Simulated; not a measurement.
# Re3B2: a trial structure relaxed, part 3 of 4

Aim: relax Re3B2 from this start, A-type sesquioxide type (P-3m1, No. 164), and see where it ends.

DFT PBE, scalar-relativistic, plane waves, PAW. Earlier steps stand in the parts before.

## Step 4: The relaxation

Input file input.yaml:

```yaml
crystal:
  lattice:
    - [3.5550100168, 0.0, 0.0]
    - [-1.7775050084, 3.0787289853, 0.0]
    - [0.0, 0.0, 5.5720113236]
  atoms:
    - { symbol: Re, position: [0.0, 0.0, 0.0] }
    - { symbol: Re, position: [0.3333333333, 0.6666666667, 0.6490519601] }
    - { symbol: Re, position: [0.6666666667, 0.3333333333, 0.3509480399] }
    - { symbol: B, position: [0.3333333333, 0.6666666667, 0.2284788232] }
    - { symbol: B, position: [0.6666666667, 0.3333333333, 0.7715211768] }
basis:
  ecutwfc: 420
kpoints:
  mp_grid: { grid: [12, 12, 8] }
hamiltonian:
  xc: pbe
scf:
  occupations: { method: gaussian, width: 0.1 }
output:
  forces: true
  stress: true
  eigenvalues: true
relax:
  adjacent_minimum: "off"
  f_tol: 0.01
  max_steps: 80
  cell: { stress_tol: 0.05 }
```

Started as:

```
$ dft run input.yaml --threads 1 --pin off --max-ram 2560MiB --backend cpu --events-out ev --progress --plain --runs-dir out
```

The log of the run:

```text
Warning: RAYON_NUM_THREADS=1 ignored (pool sized by the plan → 1); use --threads N
Engine: dft, x86_64-unknown-linux-gnu
Pseudopotentials: kind: paw
Pseudopotential: Re, paw, valence charge 15, recommended cutoff 420 eV (normal), Re.paw
Pseudopotential: B, paw, valence charge 3, recommended cutoff 420 eV (normal), B.paw
Functional definition: PBE
  parameter kappa = 0.804
  parameter beta = 0.06672455060314922
  exchange = pbe_x(kappa = kappa, mu = beta*pi^2/3)
  correlation = pbe_c(beta = beta)
Crystal: 5 atoms, lattice volume = 60.985 Å³
Basis set: ecut = 420 eV, 1153 PW (Γ), exchange–correlation on 48×48×80 points (8 copies of the dense FFT grid, shifted against one another)
Bands: 31, of which v1, the nominal top of the filled ones, is band 26 counted from 1 (25 counted from 0)
Symmetry: 12 space group operations
Space group: P-3m1 (ITA 164), of the structure as read, at distance tolerance 3.9e-5 Å
k-points: 131 of 1152
Non-local potential: Re, projectors of the file, l = 0: 3, l = 1: 2, l = 2: 2, l = 3: 1
Non-local potential: B, projectors of the file, l = 0: 2, l = 1: 2, l = 2: 1
PAW form: soft (Blöchl's): semilocal exchange-correlation on the pseudo side does not see the compensation charge
PAW one-centre angular grid: Re, 590 points (default); XC on 64 Gauss nodes
PAW one-centre angular grid: B, 110 points (default); XC on 64 Gauss nodes
Initial density: superposition of atomic densities (neutral atoms: chi_scale 0, normalization atom), corrected by the library's trained network
Initial wavefunctions: pseudopotential atomic-orbital guess
Functional: x = pbe(κ = 0.804, μ = 0.2195149727645171), c = pbe(β = 0.06672455060314922)
SCF iter   1: F=—  HF=-32914.481441 eV  |F-HF|=—  |Δ(HF+E_count)|=         —  Δρ=7.11e-3  dr2=3.36e-2  ethr=1.77e-3  ⟨swp⟩=5.3  Hψ=15600  notcnv=0
preconditioner: auto → Kerker (q_TF=auto, 2.648 Å⁻¹)  [metal: Δε(μ)=0.005 eV  Ē_g=6.105 eV  σ=0.100 eV  W_gap=0.03  n_scr=22 (ndim 8)  ℏωp=24.7 eV  f_vac=0.000  D(μ)=4.53/eV (n_scr^D=42)]
SCF iter   2: F=—  HF=-32914.476086 eV  |F-HF|=—  |Δ(HF+E_count)|=   5.36e-3  Δρ=3.81e-3  dr2=9.43e-3  ethr=6.58e-5  ⟨swp⟩=1.1  Hψ=5131  notcnv=0
SCF iter   3: F=—  HF=-32914.473983 eV  |F-HF|=—  |Δ(HF+E_count)|=   2.10e-3  Δρ=5.70e-4  dr2=2.25e-4  ethr=1.85e-5  ⟨swp⟩=2.0  Hψ=5727  notcnv=0
SCF iter   4: F=—  HF=-32914.473939 eV  |F-HF|=—  |Δ(HF+E_count)|=   4.39e-5  Δρ=1.22e-4  dr2=9.44e-6  ethr=4.41e-7  ⟨swp⟩=2.0  Hψ=5719  notcnv=0
SCF iter   5: F=—  HF=-32914.473937 eV  |F-HF|=—  |Δ(HF+E_count)|=   2.14e-6  Δρ=3.57e-5  dr2=1.04e-6  ethr=1.85e-8  ⟨swp⟩=2.1  Hψ=5885  notcnv=0
SCF iter   6: F=-32914.473937 eV  HF=-32914.473937 eV  |F-HF|=2.83e-8  |Δ(HF+E_count)|=   7.59e-8  Δρ=8.67e-6  dr2=7.38e-8  ethr=1.96e-10  ⟨swp⟩=4.7  Hψ=16842  notcnv=0
SCF 1 converged in 6 iterations: F = -32914.473937 eV  dr2 = 7.38e-8
relax step   1: F+E_penalty+E_count = -32914.47393717 eV  Δ(F+E_penalty+E_count) = +0.000e0 eV  max|allowed force component| = 1.158e-1 eV/Å  Δτ_max = 0.0000 Å  P = -0.066 GPa  Ω = 60.985 Å³  (6 SCF iters, dr2 threshold 1.00e-7 eV, accepted)
Crystal: 5 atoms, lattice volume = 60.978 Å³
Basis set: ecut = 420 eV, 1177 PW (Γ), exchange–correlation on 48×48×80 points (8 copies of the dense FFT grid, shifted against one another)
Initial density: handed on by an earlier stage of this run
Initial wavefunctions: those handed on with the density
iter 1 solved again at ethr=1.88e-6 eV; its pass at ethr=3.10e-3 eV (dr2=9.58e-4 eV) is discarded
SCF iter   1: F=—  HF=-32914.476600 eV  |F-HF|=—  |Δ(HF+E_count)|=         —  Δρ=1.10e-3  dr2=1.07e-3  ethr=1.88e-6  ⟨swp⟩=2.9  Hψ=19024  notcnv=0
preconditioner: auto → Kerker (q_TF=auto, 2.648 Å⁻¹)  [metal: Δε(μ)=0.003 eV  Ē_g=6.088 eV  σ=0.100 eV  W_gap=0.02  n_scr=22 (ndim 8)  ℏωp=24.7 eV  f_vac=0.000  D(μ)=4.50/eV (n_scr^D=42)]
SCF iter   2: F=—  HF=-32914.476444 eV  |F-HF|=—  |Δ(HF+E_count)|=   1.56e-4  Δρ=5.78e-4  dr2=3.45e-4  ethr=1.88e-6  ⟨swp⟩=1.0  Hψ=4061  notcnv=0
SCF iter   3: F=—  HF=-32914.476374 eV  |F-HF|=—  |Δ(HF+E_count)|=   7.01e-5  Δρ=8.90e-5  dr2=1.24e-5  ethr=6.77e-7  ⟨swp⟩=2.4  Hψ=5762  notcnv=0
iter 4 did not close the SCF: its close was put off for the readings that it lacked (scf_convergence_deferred on its scf_iter line)
SCF iter   4: F=-32914.476371 eV  HF=-32914.476371 eV  |F-HF|=9.86e-8  |Δ(HF+E_count)|=   2.58e-6  Δρ=2.19e-5  dr2=2.20e-7  ethr=2.43e-8  ⟨swp⟩=2.0  Hψ=5670  notcnv=0
iter 5 did not close the SCF: its close was put off for the readings that it lacked (scf_convergence_deferred on its scf_iter line)
SCF iter   5: F=-32914.476371 eV  HF=-32914.476371 eV  |F-HF|=6.26e-9  |Δ(HF+E_count)|=   3.67e-8  Δρ=4.89e-6  dr2=1.53e-8  ethr=4.32e-10  ⟨swp⟩=2.0  Hψ=5728  notcnv=0
SCF iter   6: F=-32914.476371 eV  HF=-32914.476371 eV  |F-HF|=6.84e-10  |Δ(HF+E_count)|=   2.56e-9  Δρ=1.09e-6  dr2=1.13e-9  ethr=3.00e-11  ⟨swp⟩=1.8  Hψ=11166  notcnv=0
SCF 2 converged in 6 iterations: F = -32914.476371 eV  dr2 = 1.13e-9
relax step   2: F+E_penalty+E_count = -32914.47637117 eV  Δ(F+E_penalty+E_count) = -2.434e-3 eV  max|allowed force component| = 2.532e-2 eV/Å  Δτ_max = 0.0037 Å  P = -0.174 GPa  Ω = 60.978 Å³  energy of the carried Pulay correction = +8.916e-6 eV  (6 SCF iters, dr2 threshold 5.00e-7 eV, accepted)
Crystal: 5 atoms, lattice volume = 60.888 Å³
iter 1 solved again at ethr=3.49e-7 eV; its pass at ethr=3.10e-3 eV (dr2=1.78e-4 eV) is discarded
SCF iter   1: F=—  HF=-32914.476750 eV  |F-HF|=—  |Δ(HF+E_count)|=         —  Δρ=5.52e-4  dr2=1.98e-4  ethr=3.49e-7  ⟨swp⟩=2.9  Hψ=18809  notcnv=0
preconditioner: auto → Kerker (q_TF=auto, 2.649 Å⁻¹)  [metal: Δε(μ)=0.008 eV  Ē_g=6.098 eV  σ=0.100 eV  W_gap=0.05  n_scr=22 (ndim 8)  ℏωp=24.7 eV  f_vac=0.000  D(μ)=4.46/eV (n_scr^D=42)]
SCF iter   2: F=—  HF=-32914.476722 eV  |F-HF|=—  |Δ(HF+E_count)|=   2.76e-5  Δρ=2.87e-4  dr2=5.57e-5  ethr=3.49e-7  ⟨swp⟩=1.1  Hψ=4133  notcnv=0
SCF iter   3: F=—  HF=-32914.476708 eV  |F-HF|=—  |Δ(HF+E_count)|=   1.37e-5  Δρ=4.22e-5  dr2=1.93e-6  ethr=1.09e-7  ⟨swp⟩=2.2  Hψ=5353  notcnv=0
iter 4 did not close the SCF: its close was put off for the readings that it lacked (scf_convergence_deferred on its scf_iter line)
SCF iter   4: F=-32914.476708 eV  HF=-32914.476708 eV  |F-HF|=2.51e-8  |Δ(HF+E_count)|=   4.81e-7  Δρ=9.16e-6  dr2=4.94e-8  ethr=3.78e-9  ⟨swp⟩=2.0  Hψ=5437  notcnv=0
iter 5 did not close the SCF: its close was put off for the readings that it lacked (scf_convergence_deferred on its scf_iter line)
SCF iter   5: F=-32914.476708 eV  HF=-32914.476708 eV  |F-HF|=1.75e-9  |Δ(HF+E_count)|=   6.81e-9  Δρ=2.28e-6  dr2=3.95e-9  ethr=9.68e-11  ⟨swp⟩=2.0  Hψ=5662  notcnv=0
SCF iter   6: F=-32914.476708 eV  HF=-32914.476708 eV  |F-HF|=1.53e-10  |Δ(HF+E_count)|=  7.35e-10  Δρ=5.62e-7  dr2=2.83e-10  ethr=7.75e-12  ⟨swp⟩=1.3  Hψ=10216  notcnv=0
SCF 3 converged in 6 iterations: F = -32914.476708 eV  dr2 = 2.83e-10
relax step   3: F+E_penalty+E_count = -32914.47670782 eV  Δ(F+E_penalty+E_count) = -3.367e-4 eV  max|allowed force component| = 9.792e-3 eV/Å  Δτ_max = 0.0027 Å  P = +0.216 GPa  Ω = 60.888 Å³  energy of the carried Pulay correction = +1.140e-4 eV  (6 SCF iters, dr2 threshold 2.51e-7 eV, accepted)
Crystal: 5 atoms, lattice volume = 60.943 Å³
iter 1 solved again at ethr=6.26e-8 eV; its pass at ethr=3.10e-3 eV (dr2=3.19e-5 eV) is discarded
SCF iter   1: F=—  HF=-32914.476679 eV  |F-HF|=—  |Δ(HF+E_count)|=         —  Δρ=2.28e-4  dr2=3.09e-5  ethr=6.26e-8  ⟨swp⟩=2.4  Hψ=18405  notcnv=0
preconditioner: auto → Kerker (q_TF=auto, 2.648 Å⁻¹)  [metal: Δε(μ)=0.007 eV  Ē_g=6.091 eV  σ=0.100 eV  W_gap=0.04  n_scr=22 (ndim 8)  ℏωp=24.7 eV  f_vac=0.000  D(μ)=4.47/eV (n_scr^D=42)]
SCF iter   2: F=—  HF=-32914.476679 eV  |F-HF|=—  |Δ(HF+E_count)|=   2.35e-7  Δρ=1.19e-4  dr2=8.16e-6  ethr=6.06e-8  ⟨swp⟩=2.2  Hψ=5328  notcnv=0
SCF iter   3: F=—  HF=-32914.476677 eV  |F-HF|=—  |Δ(HF+E_count)|=   2.27e-6  Δρ=1.75e-5  dr2=3.02e-7  ethr=1.60e-8  ⟨swp⟩=2.0  Hψ=5679  notcnv=0
iter 4 did not close the SCF: its close was put off for the readings that it lacked (scf_convergence_deferred on its scf_iter line)
SCF iter   4: F=-32914.476677 eV  HF=-32914.476677 eV  |F-HF|=4.23e-9  |Δ(HF+E_count)|=   7.58e-8  Δρ=4.30e-6  dr2=1.35e-8  ethr=5.92e-10  ⟨swp⟩=2.0  Hψ=5783  notcnv=0
iter 5 did not close the SCF: its close was put off for the readings that it lacked (scf_convergence_deferred on its scf_iter line)
SCF iter   5: F=-32914.476677 eV  HF=-32914.476677 eV  |F-HF|=3.35e-10  |Δ(HF+E_count)|=  8.44e-10  Δρ=1.00e-6  dr2=1.07e-9  ethr=2.66e-11  ⟨swp⟩=2.4  Hψ=5713  notcnv=0
SCF iter   6: F=-32914.476677 eV  HF=-32914.476677 eV  |F-HF|=1.46e-11  |Δ(HF+E_count)|=  2.18e-11  Δρ=2.40e-7  dr2=3.70e-11  ethr=2.11e-12  ⟨swp⟩=1.0  Hψ=10187  notcnv=0
SCF 4 converged in 6 iterations: F = -32914.476677 eV  dr2 = 3.70e-11
relax step   4: F+E_penalty+E_count = -32914.47667687 eV  Δ(F+E_penalty+E_count) = +3.096e-5 eV  max|allowed force component| = 3.396e-3 eV/Å  Δτ_max = 0.0008 Å  P = -0.068 GPa  Ω = 60.943 Å³  energy of the carried Pulay correction = +4.875e-5 eV  (6 SCF iters, dr2 threshold 1.20e-7 eV, accepted)
Crystal: 5 atoms, lattice volume = 60.929 Å³
iter 1 solved again at ethr=3.24e-8 eV; its pass at ethr=3.10e-3 eV (dr2=1.65e-5 eV) is discarded
SCF iter   1: F=—  HF=-32914.476697 eV  |F-HF|=—  |Δ(HF+E_count)|=         —  Δρ=9.63e-5  dr2=1.62e-5  ethr=3.24e-8  ⟨swp⟩=2.4  Hψ=18217  notcnv=0
preconditioner: auto → Kerker (q_TF=auto, 2.649 Å⁻¹)  [metal: Δε(μ)=0.009 eV  Ē_g=6.093 eV  σ=0.100 eV  W_gap=0.05  n_scr=22 (ndim 8)  ℏωp=24.7 eV  f_vac=0.000  D(μ)=4.47/eV (n_scr^D=42)]
SCF iter   2: F=—  HF=-32914.476702 eV  |F-HF|=—  |Δ(HF+E_count)|=   5.08e-6  Δρ=5.04e-5  dr2=4.87e-6  ethr=3.18e-8  ⟨swp⟩=1.0  Hψ=4061  notcnv=0
SCF iter   3: F=—  HF=-32914.476702 eV  |F-HF|=—  |Δ(HF+E_count)|=   3.71e-7  Δρ=6.88e-6  dr2=7.41e-8  ethr=9.55e-9  ⟨swp⟩=1.0  Hψ=4062  notcnv=0
iter 4 did not close the SCF: its close was put off for the readings that it lacked (scf_convergence_deferred on its scf_iter line)
SCF iter   4: F=-32914.476702 eV  HF=-32914.476702 eV  |F-HF|=3.65e-9  |Δ(HF+E_count)|=   2.10e-8  Δρ=1.70e-6  dr2=4.83e-9  ethr=1.45e-10  ⟨swp⟩=2.2  Hψ=5357  notcnv=0
iter 5 did not close the SCF: its close was put off for the readings that it lacked (scf_convergence_deferred on its scf_iter line)
SCF iter   5: F=-32914.476702 eV  HF=-32914.476702 eV  |F-HF|=2.11e-10  |Δ(HF+E_count)|=  9.68e-10  Δρ=6.45e-7  dr2=3.80e-10  ethr=9.47e-12  ⟨swp⟩=2.0  Hψ=5597  notcnv=0
SCF iter   6: F=-32914.476702 eV  HF=-32914.476702 eV  |F-HF|=1.46e-11  |Δ(HF+E_count)|=  2.91e-11  Δρ=1.47e-7  dr2=1.81e-11  ethr=1.00e-12  ⟨swp⟩=1.5  Hψ=9575  notcnv=0
SCF 5 converged in 6 iterations: F = -32914.476702 eV  dr2 = 1.81e-11
relax step   5: F+E_penalty+E_count = -32914.47670204 eV  Δ(F+E_penalty+E_count) = -2.517e-5 eV  max|allowed force component| = 1.456e-3 eV/Å  Δτ_max = 0.0003 Å  P = -0.005 GPa  Ω = 60.929 Å³  energy of the carried Pulay correction = +6.531e-5 eV  (6 SCF iters, dr2 threshold 3.75e-8 eV, accepted)
Initial wavefunctions: pseudopotential atomic-orbital guess (no wavefunctions were taken with the density)
iter 1 solved again at ethr=6.47e-8 eV; its pass at ethr=3.10e-3 eV (dr2=3.30e-5 eV) is discarded
SCF iter   1: F=—  HF=-32914.476610 eV  |F-HF|=—  |Δ(HF+E_count)|=         —  Δρ=3.16e-5  dr2=5.00e-8  ethr=6.47e-8  ⟨swp⟩=3.7  Hψ=26388  notcnv=0
preconditioner: auto → Kerker (q_TF=auto, 2.649 Å⁻¹)  [metal: Δε(μ)=0.008 eV  Ē_g=6.093 eV  σ=0.100 eV  W_gap=0.05  n_scr=22 (ndim 8)  ℏωp=24.7 eV  f_vac=0.000  D(μ)=4.47/eV (n_scr^D=42)]
SCF iter   2: F=—  HF=-32914.476616 eV  |F-HF|=—  |Δ(HF+E_count)|=   5.94e-6  Δρ=1.62e-5  dr2=1.28e-8  ethr=9.80e-11  ⟨swp⟩=2.1  Hψ=7035  notcnv=0
SCF iter   3: F=—  HF=-32914.476617 eV  |F-HF|=—  |Δ(HF+E_count)|=   1.58e-7  Δρ=9.41e-7  dr2=1.31e-10  ethr=2.51e-11  ⟨swp⟩=2.7  Hψ=7191  notcnv=0
iter 4 did not close the SCF: its close was put off for the readings that it lacked (scf_convergence_deferred on its scf_iter line)
SCF iter   4: F=-32914.476617 eV  HF=-32914.476617 eV  |F-HF|=2.91e-11  |Δ(HF+E_count)|=  1.46e-10  Δρ=1.20e-7  dr2=3.40e-12  ethr=1.00e-12  ⟨swp⟩=1.0  Hψ=4064  notcnv=0
iter 5 did not close the SCF: its close was put off for the readings that it lacked (scf_convergence_deferred on its scf_iter line)
SCF iter   5: F=-32914.476617 eV  HF=-32914.476617 eV  |F-HF|=7.28e-12  |Δ(HF+E_count)|=  2.91e-11  Δρ=2.05e-8  dr2=2.27e-13  ethr=1.00e-12  ⟨swp⟩=1.0  Hψ=4061  notcnv=0
iter 6 did not close the SCF: its close was put off for the readings that it lacked (scf_convergence_deferred on its scf_iter line)
SCF iter   6: F=-32914.476617 eV  HF=-32914.476617 eV  |F-HF|=7.28e-12  |Δ(HF+E_count)|=    0.00e0  Δρ=6.64e-9  dr2=3.96e-14  ethr=1.00e-12  ⟨swp⟩=1.0  Hψ=4061  notcnv=0
iter 7 did not close the SCF: its close was put off for the readings that it lacked (scf_convergence_deferred on its scf_iter line)
SCF iter   7: F=-32914.476617 eV  HF=-32914.476617 eV  |F-HF|=0.00e0  |Δ(HF+E_count)|=    0.00e0  Δρ=1.92e-9  dr2=3.96e-15  ethr=1.00e-12  ⟨swp⟩=1.0  Hψ=4061  notcnv=0
SCF iter   8: F=-32914.476617 eV  HF=-32914.476617 eV  |F-HF|=1.46e-11  |Δ(HF+E_count)|=  7.28e-12  Δρ=4.67e-10  dr2=1.65e-16  ethr=1.00e-12  ⟨swp⟩=1.0  Hψ=8648  notcnv=0
SCF 6 converged in 8 iterations: F = -32914.476617 eV  dr2 = 1.65e-16
relax step   6: F+E_penalty+E_count = -32914.47661652 eV  Δ(F+E_penalty+E_count) = +8.552e-5 eV  max|allowed force component| = 1.419e-3 eV/Å  Δτ_max = 0.0000 Å  P = -0.005 GPa  Ω = 60.929 Å³  stress off target by 7.18e-3 GPa  SCF on the basis re-selected at this cell (its energy is not comparable with the rows above)  (8 SCF iters)
basis re-selected at this cell: Δ(F+E_penalty+E_count) = +8.552e-5 eV, ΔP = +0.000 GPa vs the last step (what re-selecting the basis moved, of the pressure what is left beyond the Pulay correction that the steps carried, after the strain that the cell walked since its last selection, with what the two solves' SCF thresholds leave and, on support functions, any second-order correction that the steps lacked; it is no measure of the basis error at this ecutwfc). This SCF's stress stands 7.18e-3 GPa from its target on what of the cell is left free (relax.cell.stress_tol is 5.00e-2 GPa) and its largest allowed force component is 1.42e-3 eV/Å (relax.f_tol is 1.00e-2 eV/Å): within both
SCF converged after 8 iterations
Free energy (F): -32914.476617 eV
Harris-Foulkes:  -32914.476617 eV  (|F-HF|=1.46e-11)
Internal energy: -32914.454270 eV  (E = F + TS)
E sigma→0 (E₀):  -32914.465443 eV
Entropy (-TS):   -0.022347 eV (-4.469 meV/atom)
Fermi energy:    20.019170 eV
--- Per-component energies (eV) ---
  E_band       = -336.762621
  E_kinetic    = 1719.719606
  E_local      = -2888.774216  (includes V_loc(G=0)·N_el)
  E_nonlocal   = 171.521373
  E_hartree    = 1041.654278
  E_xc         = -1274.683199
  E_vxc        = -986.698863  (∫ρ·V_xc dr)
  E_paw        = -26134.804815  (= ΣΔE_a)
  E_vpaw       = -435.838861  (= ΣTr[D̂ρ^β])
  E_aug_tail   = -0.000216  (compensation charges beyond the density's cutoff)
  E_ewald      = -5549.087082
  E_smearing   = -0.022347  (= −TS)
  E_closure    = 0.000000  (closes the sum)
  Σ components = -32914.476617   (vs F -32914.476617, Δ=0.00e0)
--- Forces (eV/Å), atoms counted from 1 ---
  atom   1  Re     0.00000000     0.00000000     0.00000000
  atom   2  Re     0.00000000     0.00000000    -0.00141893
  atom   3  Re     0.00000000    -0.00000000     0.00141893
  atom   4  B     -0.00000000     0.00000000    -0.00052030
  atom   5  B      0.00000000    -0.00000000     0.00052030
  max |Σ_I F_I| component: 1.08e-19 eV/Å
--- Stress (GPa, compression-positive) ---
       -0.007179      -0.000000      -0.000000
       -0.000000      -0.007179      -0.000000
       -0.000000      -0.000000       0.000223
  P = ⅓ Tr σ = -0.0047 GPa (-0.047 kbar)
--- Band table (eV; the first three rows and the last of 131) ---
  k-point 0: bands = ["-60.3539", "-60.1618", "-60.0669", "-22.3702", "-22.3565", "-22.2396", "-22.2396", "-22.1967", "-22.1967", "-21.8530", "-21.8530", "-21.7892", "8.0640", "11.1955", "13.1587", "14.6967", "14.6967", "14.9740", "14.9740", "15.6813", "15.6813", "17.1510", "19.1829", "20.1572", "20.1572", "20.9489", "20.9489", "20.9915", "20.9915", "21.5005", "23.5236"]
  k-point 1: bands = ["-60.3537", "-60.1624", "-60.0665", "-22.4313", "-22.2837", "-22.2550", "-22.2550", "-22.1781", "-22.1781", "-21.8563", "-21.8563", "-21.8011", "8.1570", "11.0617", "13.0404", "14.4844", "14.4844", "15.1203", "15.1203", "15.9114", "15.9114", "17.3606", "19.1954", "19.4962", "19.4962", "20.7126", "20.7126", "21.2966", "21.7306", "21.7306", "23.6809"]
  k-point 2: bands = ["-60.3532", "-60.1639", "-60.0655", "-22.4825", "-22.2759", "-22.2759", "-22.1994", "-22.1489", "-22.1489", "-21.8646", "-21.8646", "-21.8348", "8.4300", "10.6650", "12.8322", "14.2143", "14.2143", "15.3418", "15.3418", "16.4150", "16.4150", "17.8518", "18.6808", "18.6808", "19.1993", "20.1541", "20.1541", "20.8234", "22.7323", "22.7323", "24.1499"]
  k-point 130: bands = ["-60.3475", "-60.1141", "-60.1141", "-22.5109", "-22.5109", "-22.4816", "-22.1414", "-22.1414", "-22.0722", "-21.8531", "-21.8310", "-21.8310", "11.7675", "11.7675", "13.9706", "13.9706", "14.0892", "15.9444", "16.0031", "16.0031", "16.1006", "17.2529", "17.2529", "18.2006", "19.1128", "20.8717", "20.9125", "20.9125", "21.9204", "21.9204", "23.9479"]
--- Relaxed structure (5 steps of the walk, 5 accepted, 1 SCFs on fresh bases) ---
  F+E_penalty+E_count = -32914.47661652 eV   max|allowed force component| = 1.419e-3 eV/Å   (the final SCF, on the basis selected at the relaxed cell)
  cell:  # Å, volume = 60.9292 Å³
    - [3.542978352594773, -8.117332494705364e-34, 1.5944760257456962e-34]
    - [-1.7714891762973866, 3.0683092584054132, -7.812521567805018e-33]
    - [8.519767392883123e-34, -1.45404030171872e-32, 5.604770360345816]
  atoms:
    - { symbol: Re, position: [-2.450637648542907e-34, -2.2415902797509077e-35, -2.724120525474853e-20] }
    - { symbol: Re, position: [0.3333333333333333, 0.6666666666666666, 0.6492193331016194] }
    - { symbol: Re, position: [0.6666666666666666, 0.3333333333333333, 0.3507806668983807] }
    - { symbol: B, position: [0.3333333333333333, 0.6666666666666666, 0.22719344348341594] }
    - { symbol: B, position: [0.6666666666666666, 0.3333333333333333, 0.7728065565165843] }
```

It took 37 s on 1 thread of Intel Xeon 6975P-C (Granite Rapids), shared host; peak memory 0.53 GiB.

The steps of the relaxation:

| step | energy from step 1 (eV/cell) | largest force component (eV/Å) | pressure (GPa) | volume (Å³) |
| --- | --- | --- | --- | --- |
| 1 | 0.0000 | 0.1158 | -0.07 | 60.99 |
| 2 | -0.0024 | 0.0253 | -0.17 | 60.98 |
| 3 | -0.0028 | 0.0098 | 0.22 | 60.89 |
| 4 | -0.0027 | 0.0034 | -0.07 | 60.94 |
| 5 | -0.0028 | 0.0015 | -0.01 | 60.93 |
| 6 | -0.0027 | 0.0014 | 0.00 | 60.93 |

Step 1 is the start. Step 6 repeats the geometry before it on a plane-wave basis chosen anew for that cell, so its energy need not be comparable with the rows above.

|  | before | after | change |
| --- | --- | --- | --- |
| a (Å) | 3.555 | 3.543 | -0.3 % |
| b (Å) | 3.555 | 3.543 | -0.3 % |
| c (Å) | 5.572 | 5.605 | +0.6 % |
| volume (Å³/atom) | 12.20 | 12.19 | -0.1 % |
| shortest distance (Å) | 2.163 | 2.160 | -0.2 % |
| space group (0.01 Å) | P-3m1 | P-3m1 | same |

The run keeps the 12 symmetry operations of the start, so it could not have lowered the symmetry.

(Part 3 of 4 ends here.)
